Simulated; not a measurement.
# CuAs3: structure types compared

Aim: relax 2 candidate structures of CuAs3 by the same steps and rank them by energy.

Method: DFT PBE, scalar-relativistic, plane waves, PAW.

### 1 The system as given

It takes space group Pm-3m (No. 221, cubic). The conventional cell has a = 4.188 Å, b = 4.188 Å, c = 4.188 Å, α = 90.00°, β = 90.00°, γ = 90.00°. Cu (site symmetry m-3m) has 12 As at 2.96 Å as nearest neighbours. Around As (site symmetry 4/mmm) lie 4 Cu at 2.96 Å and 8 As at 2.96 Å.

Coordinates:

```xyz
4
Lattice="4.1884 0.0000 0.0000 0.0000 4.1884 0.0000 0.0000 0.0000 4.1884" Properties=species:S:1:pos:R:3 pbc="T T T"
Cu    0.0000    0.0000    0.0000
As    0.0000    2.0942    2.0942
As    2.0942    0.0000    2.0942
As    2.0942    2.0942    0.0000
```

This is candidate A: Cu3Au (L1_2) type (Pm-3m, No. 221).

### 2 Probe: one point at the start (candidate A)

input.yaml

```yaml
crystal:
  lattice:
    - [4.1883826039, 0.0, 0.0]
    - [0.0, 4.1883826039, 0.0]
    - [0.0, 0.0, 4.1883826039]
  atoms:
    - { symbol: Cu, position: [0.0, 0.0, 0.0] }
    - { symbol: As, position: [0.0, 0.5, 0.5] }
    - { symbol: As, position: [0.5, 0.0, 0.5] }
    - { symbol: As, position: [0.5, 0.5, 0.0] }
basis:
  ecutwfc: 420
kpoints:
  mp_grid: { grid: [4, 4, 4] }
hamiltonian:
  xc: pbe
scf:
  occupations: { method: gaussian, width: 0.1 }
  lower_state_search: "off"
output:
  forces: true
  stress: true
  eigenvalues: true
```

Started as:

```
> dft run input.yaml --threads 1 --pin off --max-ram 2560MiB --backend cpu --events-out ev --progress --plain --runs-dir out
```

The log of the run (excerpt; [...] marks lines left out):

```text
[...]
SCF converged after 7 iterations
Free energy (F): -21191.508975 eV
[...]
E sigma→0 (E₀):  -21191.496046 eV
Entropy (-TS):   -0.025857 eV (-6.464 meV/atom)
Fermi energy:    12.391306 eV
[...]
--- Forces (eV/Å), atoms counted from 1 ---
  atom   1  Cu    -0.00000000     0.00000000    -0.00000000
  atom   2  As     0.00000000    -0.00000000     0.00000000
  atom   3  As     0.00000000     0.00000000     0.00000000
  atom   4  As    -0.00000000    -0.00000000     0.00000000
[...]
--- Stress (GPa, compression-positive) ---
       -2.986072       0.000000       0.000000
        0.000000      -2.986072       0.000000
        0.000000       0.000000      -2.986072
  P = ⅓ Tr σ = -2.9861 GPa (-29.861 kbar)
--- Band table (eV; the first three rows and the last of 10) ---
[...]
```

Run time: 4.1 s. Hardware: 1 thread of Intel Xeon Platinum 8259CL at 2.50GHz (Skylake/Cascade Lake), shared host; peak memory 0.39 GiB.

From the probe: pressure -3.0 GPa, largest force 0.00 eV/Å, gap on this mesh none (metal). By this gap the next run takes a mesh of 12×12×12.

### 3 Full relaxation (candidate A)

input.yaml, as its differences from that of step 2:

```diff
@@ -13,3 +13,3 @@
 kpoints:
-  mp_grid: { grid: [4, 4, 4] }
+  mp_grid: { grid: [12, 12, 12] }
 hamiltonian:
@@ -18,3 +18,2 @@
   occupations: { method: gaussian, width: 0.1 }
-  lower_state_search: "off"
 output:
@@ -23 +22,6 @@
   eigenvalues: true
+relax:
+  adjacent_minimum: "off"
+  f_tol: 0.01
+  max_steps: 80
+  cell: { stress_tol: 0.05 }
```

Started as:

```
> dft run input.yaml --threads 1 --pin off --max-ram 2560MiB --backend cpu --events-out ev --progress --plain --runs-dir out
```

The log of the run:

```text
Warning: RAYON_NUM_THREADS=1 ignored (pool sized by the plan → 1); use --threads N
Engine: dft, x86_64-unknown-linux-gnu
Pseudopotentials: kind: paw
Pseudopotential: Cu, paw, valence charge 19, recommended cutoff 420 eV (normal), Cu.paw
Pseudopotential: As, paw, valence charge 15, recommended cutoff 420 eV (normal), As.paw
Functional definition: PBE
  parameter kappa = 0.804
  parameter beta = 0.06672455060314922
  exchange = pbe_x(kappa = kappa, mu = beta*pi^2/3)
  correlation = pbe_c(beta = beta)
Crystal: 4 atoms, lattice volume = 73.475 Å³
Basis set: ecut = 420 eV, 1365 PW (Γ), exchange–correlation on 60×60×60 points (8 copies of the dense FFT grid, shifted against one another)
Bands: 39, of which v1, the nominal top of the filled ones, is band 32 counted from 1 (31 counted from 0)
Symmetry: 48 space group operations
Space group: Pm-3m (ITA 221), of the structure as read, at distance tolerance 4.2e-5 Å
k-points: 84 of 1728
Non-local potential: Cu, projectors of the file, l = 0: 3, l = 1: 2, l = 2: 3, l = 3: 1
Non-local potential: As, projectors of the file, l = 0: 2, l = 1: 2, l = 2: 3, l = 3: 1
PAW form: soft (Blöchl's): semilocal exchange-correlation on the pseudo side does not see the compensation charge
PAW one-centre angular grid: Cu, 590 points (default); XC on 64 Gauss nodes
PAW one-centre angular grid: As, 590 points (default); XC on 64 Gauss nodes
Initial density: superposition of atomic densities (neutral atoms: chi_scale 0, normalization atom), corrected by the library's trained network
Initial wavefunctions: pseudopotential atomic-orbital guess
Functional: x = pbe(κ = 0.804, μ = 0.2195149727645171), c = pbe(β = 0.06672455060314922)
SCF iter   1: F=—  HF=-21191.665022 eV  |F-HF|=—  |Δ(HF+E_count)|=         —  Δρ=2.91e-3  dr2=4.78e-3  ethr=1.77e-3  ⟨swp⟩=5.7  Hψ=11257  notcnv=0  defer=3
preconditioner: auto → Kerker (q_TF=auto, 2.666 Å⁻¹)  [metal: Δε(μ)=0.007 eV  Ē_g=8.261 eV  σ=0.100 eV  W_gap=0.04  n_scr=26 (ndim 8)  ℏωp=22.1 eV  f_vac=0.000  D(μ)=2.82/eV (n_scr^D=26)]
SCF iter   2: F=—  HF=-21191.664961 eV  |F-HF|=—  |Δ(HF+E_count)|=   6.10e-5  Δρ=9.22e-4  dr2=6.21e-4  ethr=7.47e-6  ⟨swp⟩=2.0  Hψ=4822  notcnv=0  defer=4
SCF iter   3: F=—  HF=-21191.664966 eV  |F-HF|=—  |Δ(HF+E_count)|=   4.67e-6  Δρ=6.43e-4  dr2=3.45e-4  ethr=9.71e-7  ⟨swp⟩=2.1  Hψ=3880  notcnv=0  defer=4
SCF iter   4: F=—  HF=-21191.664946 eV  |F-HF|=—  |Δ(HF+E_count)|=   2.00e-5  Δρ=1.46e-4  dr2=1.21e-5  ethr=5.39e-7  ⟨swp⟩=2.0  Hψ=3562  notcnv=0  defer=4
SCF iter   5: F=—  HF=-21191.665005 eV  |F-HF|=—  |Δ(HF+E_count)|=   5.87e-5  Δρ=4.64e-5  dr2=1.41e-6  ethr=1.89e-8  ⟨swp⟩=2.0  Hψ=5557  notcnv=0  defer=4
SCF iter   6: F=—  HF=-21191.665004 eV  |F-HF|=—  |Δ(HF+E_count)|=   8.90e-7  Δρ=2.24e-5  dr2=3.68e-7  ethr=2.20e-9  ⟨swp⟩=2.0  Hψ=5480  notcnv=0  defer=4
SCF iter   7: F=-21191.665004 eV  HF=-21191.665004 eV  |F-HF|=4.19e-8  |Δ(HF+E_count)|=   1.60e-7  Δρ=1.08e-5  dr2=4.70e-8  ethr=1.56e-10  ⟨swp⟩=7.3  Hψ=13692  notcnv=0
SCF 1 converged in 7 iterations: F = -21191.665004 eV  dr2 = 4.70e-8
relax step   1: F+E_penalty+E_count = -21191.66500384 eV  Δ(F+E_penalty+E_count) = +0.000e0 eV  max|allowed force component| = 2.301e-31 eV/Å  Δτ_max = 0.0000 Å  P = -2.596 GPa  Ω = 73.475 Å³  (7 SCF iters, dr2 threshold 1.00e-7 eV, accepted)
Crystal: 4 atoms, lattice volume = 69.260 Å³
Basis set: ecut = 420 eV, 1357 PW (Γ), exchange–correlation on 60×60×60 points (8 copies of the dense FFT grid, shifted against one another)
Initial density: handed on by an earlier stage of this run
Initial wavefunctions: those handed on with the density
iter 1 solved again at ethr=4.20e-5 eV; its pass at ethr=3.10e-3 eV (dr2=2.69e-2 eV) is discarded
SCF iter   1: F=—  HF=-21191.677895 eV  |F-HF|=—  |Δ(HF+E_count)|=         —  Δρ=7.47e-3  dr2=2.74e-2  ethr=4.20e-5  ⟨swp⟩=1.0  Hψ=14315  notcnv=0
preconditioner: auto → Kerker (q_TF=auto, 2.693 Å⁻¹)  [metal: Δε(μ)=0.015 eV  Ē_g=8.541 eV  σ=0.100 eV  W_gap=0.08  n_scr=26 (ndim 8)  ℏωp=22.8 eV  f_vac=0.000  D(μ)=2.56/eV (n_scr^D=18)]
SCF iter   2: F=—  HF=-21191.674671 eV  |F-HF|=—  |Δ(HF+E_count)|=   3.22e-3  Δρ=1.55e-3  dr2=1.89e-3  ethr=4.20e-5  ⟨swp⟩=2.0  Hψ=3729  notcnv=0
SCF iter   3: F=—  HF=-21191.674182 eV  |F-HF|=—  |Δ(HF+E_count)|=   4.89e-4  Δρ=1.07e-3  dr2=8.86e-4  ethr=2.95e-6  ⟨swp⟩=2.0  Hψ=3544  notcnv=0
SCF iter   4: F=—  HF=-21191.674047 eV  |F-HF|=—  |Δ(HF+E_count)|=   1.34e-4  Δρ=1.92e-4  dr2=2.64e-5  ethr=1.38e-6  ⟨swp⟩=2.0  Hψ=3727  notcnv=0
SCF iter   5: F=—  HF=-21191.674090 eV  |F-HF|=—  |Δ(HF+E_count)|=   4.27e-5  Δρ=5.50e-5  dr2=2.51e-6  ethr=4.13e-8  ⟨swp⟩=2.0  Hψ=5972  notcnv=0
SCF iter   6: F=—  HF=-21191.674088 eV  |F-HF|=—  |Δ(HF+E_count)|=   2.02e-6  Δρ=2.98e-5  dr2=7.90e-7  ethr=6.25e-10  ⟨swp⟩=6.2  Hψ=14593  notcnv=0
SCF iter   7: F=-21191.674088 eV  HF=-21191.674088 eV  |F-HF|=5.16e-9  |Δ(HF+E_count)|=   2.83e-7  Δρ=8.25e-6  dr2=4.46e-8  ethr=6.25e-10  ⟨swp⟩=4.0  Hψ=11306  notcnv=0
SCF 2 converged in 7 iterations: F = -21191.674088 eV  dr2 = 4.46e-8
relax step   2: F+E_penalty+E_count = -21191.67408846 eV  Δ(F+E_penalty+E_count) = -9.085e-3 eV  max|allowed force component| = 1.446e-30 eV/Å  Δτ_max = 0.0000 Å  P = +2.253 GPa  Ω = 69.260 Å³  energy of the carried Pulay correction = +1.119e-3 eV  (7 SCF iters, dr2 threshold 4.00e-7 eV, accepted)
Crystal: 4 atoms, lattice volume = 71.156 Å³
iter 1 solved again at ethr=9.57e-6 eV; its pass at ethr=3.10e-3 eV (dr2=6.12e-3 eV) is discarded
SCF iter   1: F=—  HF=-21191.686715 eV  |F-HF|=—  |Δ(HF+E_count)|=         —  Δρ=3.49e-3  dr2=6.22e-3  ethr=9.57e-6  ⟨swp⟩=1.0  Hψ=14203  notcnv=0
preconditioner: auto → Kerker (q_TF=auto, 2.681 Å⁻¹)  [metal: Δε(μ)=0.009 eV  Ē_g=8.444 eV  σ=0.100 eV  W_gap=0.05  n_scr=26 (ndim 8)  ℏωp=22.4 eV  f_vac=0.000  D(μ)=2.60/eV (n_scr^D=18)]
SCF iter   2: F=—  HF=-21191.685953 eV  |F-HF|=—  |Δ(HF+E_count)|=   7.62e-4  Δρ=6.31e-4  dr2=3.51e-4  ethr=9.57e-6  ⟨swp⟩=2.0  Hψ=3753  notcnv=0
SCF iter   3: F=—  HF=-21191.685868 eV  |F-HF|=—  |Δ(HF+E_count)|=   8.52e-5  Δρ=4.99e-4  dr2=2.01e-4  ethr=5.48e-7  ⟨swp⟩=2.0  Hψ=3731  notcnv=0
SCF iter   4: F=—  HF=-21191.685837 eV  |F-HF|=—  |Δ(HF+E_count)|=   3.12e-5  Δρ=9.88e-5  dr2=5.52e-6  ethr=3.14e-7  ⟨swp⟩=2.0  Hψ=3749  notcnv=0
SCF iter   5: F=—  HF=-21191.685843 eV  |F-HF|=—  |Δ(HF+E_count)|=   5.79e-6  Δρ=2.90e-5  dr2=7.40e-7  ethr=8.62e-9  ⟨swp⟩=2.0  Hψ=5975  notcnv=0
SCF iter   6: F=-21191.685842 eV  HF=-21191.685842 eV  |F-HF|=2.11e-8  |Δ(HF+E_count)|=   5.91e-7  Δρ=1.44e-5  dr2=1.98e-7  ethr=6.25e-10  ⟨swp⟩=5.6  Hψ=13522  notcnv=0
SCF 3 converged in 6 iterations: F = -21191.685842 eV  dr2 = 1.98e-7
relax step   3: F+E_penalty+E_count = -21191.68584207 eV  Δ(F+E_penalty+E_count) = -1.175e-2 eV  max|allowed force component| = 3.566e-30 eV/Å  Δτ_max = 0.0000 Å  P = -0.125 GPa  Ω = 71.156 Å³  energy of the carried Pulay correction = +6.071e-4 eV  (6 SCF iters, dr2 threshold 4.00e-7 eV, accepted)
Crystal: 4 atoms, lattice volume = 71.052 Å³
iter 1 solved again at ethr=2.94e-8 eV; its pass at ethr=3.10e-3 eV (dr2=1.88e-5 eV) is discarded
SCF iter   1: F=—  HF=-21191.685881 eV  |F-HF|=—  |Δ(HF+E_count)|=         —  Δρ=1.86e-4  dr2=1.76e-5  ethr=2.94e-8  ⟨swp⟩=2.0  Hψ=13693  notcnv=0
preconditioner: auto → Kerker (q_TF=auto, 2.681 Å⁻¹)  [metal: Δε(μ)=0.020 eV  Ē_g=8.432 eV  σ=0.100 eV  W_gap=0.11  n_scr=26 (ndim 8)  ℏωp=22.5 eV  f_vac=0.000  D(μ)=2.62/eV (n_scr^D=18)]
SCF iter   2: F=—  HF=-21191.685912 eV  |F-HF|=—  |Δ(HF+E_count)|=   3.06e-5  Δρ=2.75e-5  dr2=6.80e-7  ethr=2.74e-8  ⟨swp⟩=2.0  Hψ=3756  notcnv=0
SCF iter   3: F=—  HF=-21191.685911 eV  |F-HF|=—  |Δ(HF+E_count)|=   1.95e-7  Δρ=1.91e-5  dr2=3.25e-7  ethr=1.06e-9  ⟨swp⟩=2.0  Hψ=3776  notcnv=0
iter 4 did not close the SCF: its close was put off for the readings that it lacked (scf_convergence_deferred on its scf_iter line)
SCF iter   4: F=-21191.685911 eV  HF=-21191.685911 eV  |F-HF|=2.41e-9  |Δ(HF+E_count)|=   2.31e-8  Δρ=3.94e-6  dr2=8.37e-9  ethr=5.08e-10  ⟨swp⟩=2.0  Hψ=3905  notcnv=0
iter 5 did not close the SCF: its close was put off for the readings that it lacked (scf_convergence_deferred on its scf_iter line)
SCF iter   5: F=-21191.685911 eV  HF=-21191.685911 eV  |F-HF|=8.69e-10  |Δ(HF+E_count)|=   1.28e-8  Δρ=8.55e-7  dr2=3.92e-10  ethr=1.31e-11  ⟨swp⟩=2.0  Hψ=5974  notcnv=0
SCF iter   6: F=-21191.685911 eV  HF=-21191.685911 eV  |F-HF|=1.82e-11  |Δ(HF+E_count)|=  4.37e-10  Δρ=3.95e-7  dr2=1.29e-10  ethr=1.00e-12  ⟨swp⟩=1.3  Hψ=9307  notcnv=0
SCF 4 converged in 6 iterations: F = -21191.685911 eV  dr2 = 1.29e-10
relax step   4: F+E_penalty+E_count = -21191.68591141 eV  Δ(F+E_penalty+E_count) = -6.934e-5 eV  max|allowed force component| = 2.071e-30 eV/Å  Δτ_max = 0.0000 Å  P = -0.002 GPa  Ω = 71.052 Å³  energy of the carried Pulay correction = +6.351e-4 eV  (6 SCF iters, dr2 threshold 3.88e-8 eV, accepted)
Initial wavefunctions: pseudopotential atomic-orbital guess (no wavefunctions were taken with the density)
iter 1 solved again at ethr=6.55e-9 eV; its pass at ethr=3.10e-3 eV (dr2=4.19e-6 eV) is discarded
SCF iter   1: F=—  HF=-21191.685233 eV  |F-HF|=—  |Δ(HF+E_count)|=         —  Δρ=4.36e-5  dr2=2.22e-7  ethr=6.55e-9  ⟨swp⟩=3.1  Hψ=20666  notcnv=0
preconditioner: auto → Kerker (q_TF=auto, 2.681 Å⁻¹)  [metal: Δε(μ)=0.020 eV  Ē_g=8.433 eV  σ=0.100 eV  W_gap=0.11  n_scr=26 (ndim 8)  ℏωp=22.5 eV  f_vac=0.000  D(μ)=2.62/eV (n_scr^D=18)]
SCF iter   2: F=—  HF=-21191.685267 eV  |F-HF|=—  |Δ(HF+E_count)|=   3.31e-5  Δρ=3.84e-5  dr2=6.12e-7  ethr=3.47e-10  ⟨swp⟩=2.0  Hψ=5978  notcnv=0
SCF iter   3: F=—  HF=-21191.685267 eV  |F-HF|=—  |Δ(HF+E_count)|=   3.75e-8  Δρ=1.42e-5  dr2=8.26e-8  ethr=3.47e-10  ⟨swp⟩=2.0  Hψ=3665  notcnv=0
SCF iter   4: F=—  HF=-21191.685267 eV  |F-HF|=—  |Δ(HF+E_count)|=   1.80e-8  Δρ=1.99e-6  dr2=2.69e-9  ethr=1.29e-10  ⟨swp⟩=2.0  Hψ=4070  notcnv=0
SCF iter   5: F=—  HF=-21191.685267 eV  |F-HF|=—  |Δ(HF+E_count)|=   1.28e-9  Δρ=1.79e-6  dr2=1.12e-9  ethr=4.20e-12  ⟨swp⟩=2.0  Hψ=5974  notcnv=0
SCF iter   6: F=—  HF=-21191.685267 eV  |F-HF|=—  |Δ(HF+E_count)|=  1.02e-10  Δρ=3.54e-7  dr2=4.25e-11  ethr=1.75e-12  ⟨swp⟩=2.0  Hψ=5577  notcnv=0
SCF iter   7: F=-21191.685267 eV  HF=-21191.685267 eV  |F-HF|=3.64e-12  |Δ(HF+E_count)|=  2.91e-11  Δρ=8.90e-8  dr2=5.19e-12  ethr=1.00e-12  ⟨swp⟩=4.3  Hψ=11496  notcnv=0
SCF 5 converged in 7 iterations: F = -21191.685267 eV  dr2 = 5.19e-12
relax step   5: F+E_penalty+E_count = -21191.68526654 eV  Δ(F+E_penalty+E_count) = +6.449e-4 eV  max|allowed force component| = 2.892e-30 eV/Å  Δτ_max = 0.0000 Å  P = +0.000 GPa  Ω = 71.052 Å³  stress off target by 7.63e-5 GPa  SCF on the basis re-selected at this cell (its energy is not comparable with the rows above)  (7 SCF iters)
basis re-selected at this cell: Δ(F+E_penalty+E_count) = +6.449e-4 eV, ΔP = +0.002 GPa vs the last step (what re-selecting the basis moved, of the pressure what is left beyond the Pulay correction that the steps carried, after the strain that the cell walked since its last selection, with what the two solves' SCF thresholds leave and, on support functions, any second-order correction that the steps lacked; it is no measure of the basis error at this ecutwfc). This SCF's stress stands 7.63e-5 GPa from its target on what of the cell is left free (relax.cell.stress_tol is 5.00e-2 GPa) and its largest allowed force component is 2.89e-30 eV/Å (relax.f_tol is 1.00e-2 eV/Å): within both
SCF converged after 7 iterations
Free energy (F): -21191.685267 eV
Harris-Foulkes:  -21191.685267 eV  (|F-HF|=3.64e-12)
Internal energy: -21191.672173 eV  (E = F + TS)
E sigma→0 (E₀):  -21191.678720 eV
Entropy (-TS):   -0.013094 eV (-3.273 meV/atom)
Fermi energy:    12.998686 eV
--- Per-component energies (eV) ---
  E_band       = -1031.530898
  E_kinetic    = 605.310815
  E_local      = -9045.043715  (includes V_loc(G=0)·N_el)
  E_nonlocal   = -1614.316636
  E_hartree    = 4569.203869
  E_xc         = -325.693816
  E_vxc        = -351.035346  (∫ρ·V_xc dr)
  E_paw        = -7172.843778  (= ΣΔE_a)
  E_vpaw       = 235.145801  (= ΣTr[D̂ρ^β])
  E_aug_tail   = 0.000301  (compensation charges beyond the density's cutoff)
  E_ewald      = -8208.289213
  E_smearing   = -0.013094  (= −TS)
  E_closure    = 0.000000  (closes the sum)
  Σ components = -21191.685267   (vs F -21191.685267, Δ=0.00e0)
--- Forces (eV/Å), atoms counted from 1 ---
  atom   1  Cu    -0.00000000    -0.00000000     0.00000000
  atom   2  As     0.00000000     0.00000000    -0.00000000
  atom   3  As    -0.00000000     0.00000000    -0.00000000
  atom   4  As     0.00000000    -0.00000000     0.00000000
  max |Σ_I F_I| component: 3.16e-30 eV/Å
--- Stress (GPa, compression-positive) ---
        0.000076      -0.000000       0.000000
       -0.000000       0.000076      -0.000000
        0.000000      -0.000000       0.000076
  P = ⅓ Tr σ = 0.0001 GPa (0.001 kbar)
--- Band table (eV; the first three rows and the last of 84) ---
  k-point 0: bands = ["-99.5375", "-56.9323", "-56.9323", "-56.9323", "-23.3747", "-23.3747", "-23.3747", "-23.3684", "-23.3462", "-23.3462", "-23.3312", "-23.3312", "-23.3312", "-23.3305", "-23.3305", "-23.3105", "-23.3080", "-23.3080", "-23.3080", "-1.8330", "4.2003", "4.2003", "7.8713", "7.8713", "7.8713", "10.1925", "10.1925", "10.1925", "10.3603", "10.3603", "12.1117", "13.7894", "13.7894", "13.7894", "16.0945", "16.0945", "16.0945", "19.8240", "19.8240"]
  k-point 1: bands = ["-99.5375", "-56.9323", "-56.9323", "-56.9323", "-23.3746", "-23.3736", "-23.3736", "-23.3678", "-23.3462", "-23.3457", "-23.3313", "-23.3312", "-23.3312", "-23.3310", "-23.3304", "-23.3110", "-23.3092", "-23.3092", "-23.3080", "-1.7799", "3.9408", "4.2245", "7.9119", "7.9119", "8.0599", "10.1936", "10.1936", "10.1940", "10.3016", "10.3755", "12.3248", "13.6843", "13.7101", "13.7101", "15.7343", "15.9090", "15.9090", "19.9407", "20.0791"]
  k-point 2: bands = ["-99.5375", "-56.9323", "-56.9323", "-56.9323", "-23.3743", "-23.3704", "-23.3704", "-23.3661", "-23.3460", "-23.3440", "-23.3325", "-23.3316", "-23.3313", "-23.3313", "-23.3304", "-23.3125", "-23.3125", "-23.3125", "-23.3080", "-1.6221", "3.3194", "4.2927", "8.0283", "8.0283", "8.4870", "10.1337", "10.1979", "10.2043", "10.2043", "10.4103", "12.9432", "13.4080", "13.4080", "13.4445", "14.9422", "15.6462", "15.6462", "20.0976", "20.1917"]
  k-point 83: bands = ["-99.5375", "-56.9323", "-56.9323", "-56.9323", "-23.3586", "-23.3586", "-23.3586", "-23.3553", "-23.3553", "-23.3553", "-23.3476", "-23.3319", "-23.3319", "-23.3319", "-23.3260", "-23.3260", "-23.3113", "-23.3113", "-23.3113", "2.1193", "2.1193", "2.1193", "5.7412", "7.1549", "7.1549", "7.1549", "10.3475", "10.3475", "10.4960", "10.4960", "10.4960", "10.9868", "17.4299", "17.4299", "17.6278", "17.6278", "17.6278", "23.9324", "23.9324"]
--- Relaxed structure (4 steps of the walk, 4 accepted, 1 SCFs on fresh bases) ---
  F+E_penalty+E_count = -21191.68526654 eV   max|allowed force component| = 2.892e-30 eV/Å   (the final SCF, on the basis selected at the relaxed cell)
  cell:  # Å, volume = 71.0515 Å³
    - [4.141818817875857, 6.399704711036752e-34, 6.419766481290786e-35]
    - [6.399704711036752e-34, 4.141818817875857, -6.419766481290786e-35]
    - [-1.925929944387236e-34, -6.419766481290786e-35, 4.141818817875857]
  atoms:
    - { symbol: Cu, position: [-2.3949304721301958e-35, 5.388593562291645e-36, -2.394930472124923e-37] }
    - { symbol: As, position: [1.4369582832780647e-35, 0.5, 0.5] }
    - { symbol: As, position: [0.5, -2.2751839485225913e-36, 0.5] }
    - { symbol: As, position: [0.5, 0.5, -1.1974652360649117e-36] }
```

Run time: 94 s. Hardware: 1 thread of Intel Xeon Platinum 8259CL at 2.50GHz (Skylake/Cascade Lake), shared host; peak memory 0.55 GiB.

Relaxation path:

```
step  energy from step 1 (eV/cell)  largest force component (eV/Å)  pressure (GPa)  volume (Å³)
   1                        0.0000                          0.0000           -2.60        73.47
   2                       -0.0091                          0.0000            2.25        69.26
   3                       -0.0208                          0.0000           -0.12        71.16
   4                       -0.0209                          0.0000            0.00        71.05
   5                       -0.0203                          0.0000            0.00        71.05
```

Step 1 is the start. Step 5 repeats the geometry before it on a plane-wave basis chosen anew for that cell, so its energy need not be comparable with the rows above.

|  | before | after | change |
| --- | --- | --- | --- |
| a (Å) | 4.188 | 4.142 | -1.1 % |
| b (Å) | 4.188 | 4.142 | -1.1 % |
| c (Å) | 4.188 | 4.142 | -1.1 % |
| volume (Å³/atom) | 18.37 | 17.76 | -3.3 % |
| shortest distance (Å) | 2.962 | 2.929 | -1.1 % |
| space group (0.01 Å) | Pm-3m | Pm-3m | same |

The run keeps the 48 symmetry operations of the start, so it could not have lowered the symmetry.

### 4 Changing settings: hubbard.sites [{species: Cu, l: d, u_eff: 5.0}], hubbard.double_counting amf, occupations.method tetrahedron_uncorrected, width left out

input.yaml, as its differences from that of step 3:

```diff
@@ -16,8 +16,9 @@
   xc: pbe
+  hubbard: { sites: [{ species: Cu, l: d, u_eff: 5.0 }], double_counting: amf }
 scf:
-  occupations: { method: gaussian, width: 0.1 }
+  occupations: { method: tetrahedron_uncorrected }
 output:
   forces: true
+  eigenvalues: true
   stress: true
-  eigenvalues: true
 relax:
```

Started as:

```
> dft run input.yaml --threads 1 --pin off --max-ram 2560MiB --backend cpu --events-out ev --progress --plain --runs-dir out
```

The log of the run (excerpt; [...] marks lines left out):

```text
Warning: relax: with tetrahedron occupations the Hellmann–Feynman forces and the energy need not agree along the walk (scf.occupations.method in the input reference, under Limitations); prefer a smearing scheme for the relaxation and re-run the relaxed geometry with tetrahedron [...]
Warning: RAYON_NUM_THREADS=1 ignored (pool sized by the plan → 1); use --threads N
[...]
  F+E_penalty+E_count = -21191.60698879 eV   max|allowed force component| = 2.038e-30 eV/Å   (the final SCF, on the basis selected at the relaxed cell)
  cell:  # Å, volume = 71.1580 Å³
    - [4.143887303362127, -2.0061770254033704e-34, 7.783966858565079e-34]
    - [-5.858036914177841e-34, 4.143887303362127, 0.0]
    - [5.216060266048763e-34, 0.0, 4.143887303362127]
  atoms:
    - { symbol: Cu, position: [-3.041561699604824e-35, 5.9873261803283e-37, -9.57972188852106e-37] }
    - { symbol: As, position: [2.9936630901618116e-35, 0.5, 0.5] }
    - { symbol: As, position: [0.5, 5.987326180322843e-37, 0.5] }
    - { symbol: As, position: [0.5, 0.5, 9.579721888520889e-37] }
```

Wall time 2.4 min (1 thread of Intel Xeon Platinum 8259CL at 2.50GHz (Skylake/Cascade Lake), shared host); peak memory 0.67 GiB.

```csv
run,ending,energy change,pressure (GPa),gap (eV),force (eV/Å),cycles,time
step 3,converged,0,0.0,0.00,0.00,-,94 s
variant,converged,+17.9 meV/atom (σ→0) (U changed: no physical gain or loss),0.0,0.00,0.00,36,2.4 min
```

Changing the Hubbard U and smearing moves the energy by +17.9 meV/atom (σ→0 values), and the final volume goes from 71.05 to 71.16 Å³. The U term adds an energy of its own, so the shift says nothing about which run is better. Cost: 2.4 min against 94 s.

(Part 1 of 3 ends here.)
